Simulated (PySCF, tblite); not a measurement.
# C₆H₇B: geometry, infrared bands and NMR shifts

Aim: predict the infrared bands and NMR shifts of C₆H₇B (`B[C@@]12C=C[C@H]3[C@@H]1[C@H]32`).

The runs use tblite 0.8.0 and PySCF 2.14.0, with density-fitted response routines of our own; the level of theory stands in each step. All values are computed, except where a source is named. Atoms count from 0, in the outputs and in this text.

**1. The molecule as given**

14 atoms, charge 0, multiplicity 1; geometry from: force field or distance geometry start.

Bonds of the start (Å): B0–C1 1.53, C1–C2 1.46, C2–C3 1.33, C3–C4 1.46, C4–C5 1.53, C5–C6 1.38, C5–C1 1.54, C6–C1 1.54, C6–C4 1.53, B0–H7 1.17, B0–H8 1.20, C2–H9 1.10, C3–H10 1.09, C4–H11 1.08, C5–H12 1.01, C6–H13 1.03.

**2. Geometry optimisation with GFN2-xTB**

What the job is given:

```
{"job": {"kind": "relax", "xc": "GFN2-xTB", "basis": "xTB"}, "charge": 0, "multiplicity": 1}
B      2.098800     0.194900    -0.305800
C      0.568200     0.242500    -0.250400
C     -0.267400     1.347000     0.195600
C     -1.434800     0.812700     0.560000
C     -1.463000    -0.581100     0.125300
C     -0.374900    -0.763200    -0.934900
C     -0.024600    -1.037300     0.371400
H      2.744000    -0.212500    -1.194700
H      2.705600     0.317200     0.724700
H     -0.016900     2.421400     0.209000
H     -2.195800     1.363000     1.120900
H     -2.274200    -1.285300     0.246700
H     -0.430800    -1.077100    -1.895500
H      0.365300    -1.742600     1.005500
```

On the command line:

```
$ OMP_NUM_THREADS=1 python probes_run.py task.json out
```

One launch serves the whole session: the jobs run in the order shown.

The log of the run:

```text
step      E/eV     max force
  0    -476.22500    2.561
  1    -476.53727    1.297
  2    -476.65854    0.951
  3    -476.70461    0.721
  4    -476.74407    0.659
  5    -476.79029    0.541
  6    -476.82024    0.591
  7    -476.85040    0.584
  8    -476.88522    0.576
  9    -476.91578    0.329
 10    -476.92936    0.272
 11    -476.93709    0.243
 12    -476.94491    0.253
 13    -476.95514    0.273
 14    -476.96395    0.312
 15    -476.97452    0.315
 16    -476.98575    0.269
 17    -476.99743    0.243
 18    -477.00655    0.227
 19    -477.01403    0.240
 20    -477.02278    0.238
 21    -477.03402    0.279
 22    -477.04676    0.365
 23    -477.05860    0.322
 24    -477.06721    0.237
 25    -477.07331    0.222
 26    -477.07758    0.211
 27    -477.08135    0.377
 28    -477.08559    0.177
 29    -477.09053    0.147
 30    -477.09311    0.193
 31    -477.09692    0.235
 32    -477.10070    0.207
 33    -477.10577    0.184
 34    -477.11043    0.179
 35    -477.11307    0.131
 36    -477.11384    0.240
 37    -477.11618    0.139
 38    -477.11838    0.119
 39    -477.12149    0.175
 40    -477.12413    0.206
 41    -477.12690    0.166
 42    -477.12956    0.120
 43    -477.13233    0.127
 44    -477.13484    0.170
 45    -477.13686    0.151
 46    -477.13843    0.102
 47    -477.13937    0.079
 48    -477.13971    0.060
 49    -477.14034    0.054
 50    -477.14074    0.049
 51    -477.14107    0.040
 52    -477.14128    0.032
 53    -477.14138    0.023
 54    -477.14143    0.017
 55    -477.14147    0.013
 56    -477.14150    0.013
 57    -477.14152    0.015
 58    -477.14154    0.013
 59    -477.14156    0.010
 60    -477.14157    0.011
 61    -477.14158    0.011
 62    -477.14159    0.008
```

Relaxation path: (not every step is listed)

```
step  energy from step 0 (eV)  largest force (eV/Å)
   0                   0.0000                2.5612
   1                  -0.3123                1.2971
   2                  -0.4335                0.9513
   3                  -0.4796                0.7215
   4                  -0.5191                0.6591
   5                  -0.5653                0.5413
   6                  -0.5952                0.5912
   7                  -0.6254                0.5835
   8                  -0.6602                0.5757
  12                  -0.7199                0.2528
  16                  -0.7607                0.2686
  20                  -0.7978                0.2377
  24                  -0.8422                0.2374
  28                  -0.8606                0.1772
  32                  -0.8757                0.2066
  36                  -0.8888                0.2403
  40                  -0.8991                0.2061
  44                  -0.9098                0.1704
  48                  -0.9147                0.0603
  52                  -0.9163                0.0319
  56                  -0.9165                0.0131
  57                  -0.9165                0.0152
  58                  -0.9165                0.0132
  59                  -0.9166                0.0103
  60                  -0.9166                0.0107
  61                  -0.9166                0.0108
  62                  -0.9166                0.0081
```

Close pairs (by a distance rule), those that changed most:

```
  bond  before (Å)  after (Å)  change (Å)
C5–H12       1.012      1.069      +0.057
 C5–C6       1.380      1.437      +0.057
C6–H13       1.025      1.070      +0.044
 C1–C2       1.455      1.499      +0.044
 B0–H8       1.202      1.169      -0.033
 C2–H9       1.103      1.072      -0.031
 C3–C4       1.460      1.489      +0.028
C3–H10       1.094      1.073      -0.021
```

The final coordinates are the input of the step that follows.

**3. Harmonic vibrations with GFN2-xTB**

What the job is given:

```
{"job": {"kind": "ir", "xc": "GFN2-xTB", "basis": "xTB"}, "charge": 0, "multiplicity": 1}
B      2.106308     0.212958    -0.344392
C      0.596354     0.167033    -0.060916
C     -0.220484     1.305566     0.470429
C     -1.471574     0.873297     0.572488
C     -1.444386    -0.539315     0.103901
C     -0.348438    -0.696541    -0.929671
C     -0.087542    -1.137044     0.413103
H      2.645128    -0.740239    -0.757171
H      2.717834     1.190340    -0.152261
H      0.189906     2.267661     0.706523
H     -2.353757     1.382235     0.909052
H     -2.335460    -1.150173     0.075649
H     -0.268517    -1.109577    -1.912922
H      0.273948    -2.026673     0.884022
```

The log of the run:

```text
mode    cm-1     km/mol
  1     177.8      0.40
  2     248.4      0.12
  3     270.6      0.34
  4     485.6      0.47
  5     532.2      0.03
  6     611.5      5.82
  7     740.0      0.98
  8     748.4      5.66
  9     791.1     33.95
 10     792.2      4.12
 11     815.6      2.62
 12     822.9    108.39
 13     831.0      3.96
 14     836.0     27.18
 15     847.6     11.39
 16     912.6      2.66
 17     934.4      6.42
 18    1009.3     11.23
 19    1018.9      5.88
 20    1024.8      2.98
 21    1048.8      5.83
 22    1086.2      2.24
 23    1154.7      0.17
 24    1175.6     27.98
 25    1210.9     19.16
 26    1266.8      6.94
 27    1316.3     86.99
 28    1458.1      2.42
 29    1639.0      3.60
 30    2639.5    126.84
 31    2674.8    134.91
 32    3071.8     50.15
 33    3145.2     42.04
 34    3147.9     21.66
 35    3158.0     23.73
 36    3166.4     45.86
```

The strongest bands and the atoms that carry them (share of the mass-weighted mode):

```
cm⁻¹  km/mol                               atoms
 791    34.0                            H10 39 %
 823   108.4  H9 29 %, H8 15 %, H7 15 %, B0 12 %
1316    87.0                    C1 52 %, B0 15 %
2640   126.8                    H7 67 %, H8 29 %
2675   134.9           H8 63 %, H7 26 %, B0 11 %
3072    50.1                            H11 92 %
3145    42.0                  H13 48 %, H12 44 %
3166    45.9                   H9 64 %, H10 27 %
```

**4. NMR shieldings: PBE0/pcSseg-1**

The job, as its differences from that of step 3:

```diff
@@ -1,2 +1,2 @@
-{"job": {"kind": "ir", "xc": "GFN2-xTB", "basis": "xTB"}, "charge": 0, "multiplicity": 1}
+{"job": {"kind": "nmr", "xc": "PBE0", "basis": "pcSseg-1"}, "charge": 0, "multiplicity": 1}
 B      2.106308     0.212958    -0.344392
```

With the program's defaults for keys left out, this is: GIAO PBE0/pcSseg-1 NMR shielding, non-relativistic, gas phase.

The log of the run:

```text
coarse grid: 11944 points
cycle   1  E = -257.1386400497  dE =  1.372e+00  |g| = 3.285e-01  |ddm| = 3.564e+00
cycle   2  E = -257.1377796740  dE =  8.604e-04  |g| = 3.590e-01  |ddm| = 9.033e-01
cycle   3  E = -257.1709471091  dE = -3.317e-02  |g| = 5.147e-02  |ddm| = 4.784e-01
cycle   4  E = -257.1714033245  dE = -4.562e-04  |g| = 2.658e-02  |ddm| = 7.046e-02
cycle   5  E = -257.1715435866  dE = -1.403e-04  |g| = 1.147e-02  |ddm| = 3.204e-02
cycle   6  E = -257.1715777489  dE = -3.416e-05  |g| = 2.194e-03  |ddm| = 1.346e-02
cycle   7  E = -257.1715788952  dE = -1.146e-06  |g| = 4.908e-04  |ddm| = 2.242e-03
final grid: 116064 points
cycle   8  E = -257.2121360270  dE = -4.081e-05  |g| = 7.290e-03  |ddm| = 4.889e-02
cycle   9  E = -257.2121291774  dE =  6.850e-06  |g| = 9.237e-03  |ddm| = 2.065e-02
cycle  10  E = -257.2121504951  dE = -2.132e-05  |g| = 7.454e-04  |ddm| = 1.078e-02
cycle  11  E = -257.2121506302  dE = -1.351e-07  |g| = 2.428e-04  |ddm| = 8.892e-04
cycle  12  E = -257.2121506417  dE = -1.147e-08  |g| = 1.101e-04  |ddm| = 3.021e-04
cycle  13  E = -257.2121506447  dE = -3.007e-09  |g| = 2.976e-05  |ddm| = 1.359e-04
cycle  14  E = -257.2121506449  dE = -2.195e-10  |g| = 7.585e-06  |ddm| = 3.826e-05
converged SCF energy = -257.2121506449

GIAO shielding tensors (ppm)
atom      isotropic    diamagn.    paramagn.     s11        s22        s33       span
  0 B       22.002     190.874    -168.871    -43.734    -19.115    128.855    172.589
  1 C      125.409     248.780    -123.371     62.055    121.930    192.241    130.186
  2 C       40.699     247.304    -206.605    -74.461     60.051    136.506    210.967
  3 C       45.554     250.203    -204.648    -69.878     64.589    141.952    211.830
  4 C      142.599     252.481    -109.883    115.793    118.903    193.100     77.307
  5 C      118.387     247.654    -129.268      3.197    160.953    191.009    187.812
  6 C      118.465     247.637    -129.172      3.330    161.056    191.008    187.678
  7 H       24.995      29.586      -4.591     17.321     27.687     29.977     12.657
  8 H       24.216      29.319      -5.103     18.063     27.166     27.420      9.357
  9 H       25.250      30.956      -5.705     23.769     25.185     26.797      3.028
 10 H       25.471      30.687      -5.216     24.676     25.308     26.428      1.752
 11 H       29.803      31.813      -2.011     24.373     26.884     38.150     13.777
 12 H       26.852      31.789      -4.937     20.558     25.987     34.011     13.452
 13 H       26.847      31.787      -4.940     20.554     25.978     34.008     13.454
```

It took 35 s on 1 thread of Arm Neoverse N1, shared host; peak memory 0.71 GiB.

Shifts follow as δ = σ(reference) − σ, with reference shieldings (ppm) from runs at the same level and on the same kind of geometry: ¹H TMS 31.72, ¹³C TMS 186.9, ¹¹B BF3·OEt2 100.1. The references are single molecules in the gas phase. Atoms listed in one row are averaged.

```
   atoms                               environment  σ (ppm)  δ (ppm)  δ scaled to CDCl3
      C2                                 alkene CH     40.7    146.2              140.8
      C3                                 alkene CH     45.6    141.4              136.1
  C5, C6                three-membered-ring carbon    118.4     68.5               64.9
      C1                three-membered-ring carbon    125.4     61.5               58.1
      C4                three-membered-ring carbon    142.6     44.3               41.3
  H7, H8           hydrogen on a boron bonded to C    24.61     7.11                  –
      H9                  hydrogen on an alkene CH    25.25     6.47               6.20
     H10                  hydrogen on an alkene CH    25.47     6.25               5.99
H12, H13  hydrogen on a three-membered-ring carbon    26.85     4.87               4.69
     H11  hydrogen on a three-membered-ring carbon    29.80     1.91               1.91
      B0                    boron bonded to C, 2 H     22.0     78.1                  –
```

The scaled column applies a straight-line fit of computed shieldings to shifts measured in CDCl3 (root-mean-square error 0.16 ppm for H, 1.9 ppm for C).

Charges from the same density, by scheme (e):

```
 atoms  Mulliken    IAO  Hirshfeld  ESP fit
    B0      0.27   0.03       0.14     0.26
    C1     -0.46  -0.12      -0.06     0.19
    C2      0.00  -0.17      -0.07    -0.33
    C3      0.00  -0.18      -0.07    -0.28
    C4     -0.19  -0.13      -0.03     0.04
C5, C6      0.01  -0.12      -0.04    -0.23
```

Mayer bond orders: B0–C1 1.03, C1–C2 0.98, C2–C3 1.83, C3–C4 0.97, C4–C5 0.91, C5–C6 0.83, C5–C1 0.85, C6–C1 0.85, C6–C4 0.91.

Ring of atoms C1, C2, C3, C4, C5: NICS(0) -7.1, NICS(1) -6.7, NICS(1)zz -0.5 ppm (means of both faces; NICS(1) differs between them: -10.6 and -2.7).

Ring of atoms C1, C5, C6: NICS(0) -38.6, NICS(1) -9.1, NICS(1)zz -22.3 ppm (means of both faces; NICS(1) differs between them: -13.1 and -5.0).

In rings of three or four atoms NICS is ruled by the nearby σ bonds, so it says little on aromaticity.

Ring of atoms C4, C5, C6: NICS(0) -38.6, NICS(1) -10.4, NICS(1)zz -23.1 ppm (means of both faces; NICS(1) differs between them: -13.7 and -7.2).

In rings of three or four atoms NICS is ruled by the nearby σ bonds, so it says little on aromaticity.

**5. Outcome**

```
                                                               quantity                               value
                              strongest single infrared mode (GFN2-xTB)               2675 cm⁻¹, 135 km/mol
                                           zero-point energy (GFN2-xTB)                       66.9 kcal/mol
¹³C shifts against TMS (PBE0/pcSseg-1, means over atoms taken as alike)  146.2, 141.4, 68.5, 61.5, 44.3 ppm
 ¹H shifts against TMS (PBE0/pcSseg-1, means over atoms taken as alike)    7.11, 6.47, 6.25, 4.87, 1.91 ppm
                            ¹¹B shifts against BF3·OEt2 (PBE0/pcSseg-1)                            78.1 ppm
```

What this shows: The optimisation took 62 steps and gained 0.917 eV; among the close pairs (by a distance rule), C5–H12 changed most, from 1.012 to 1.069 Å. No mode is imaginary among the 36: a minimum at this level. The strongest single mode, at 2675 cm⁻¹, moves mainly H8. GFN2-xTB is a fitted tight-binding method: band positions and strengths are rough. Its intensities can rank the bands wrongly.
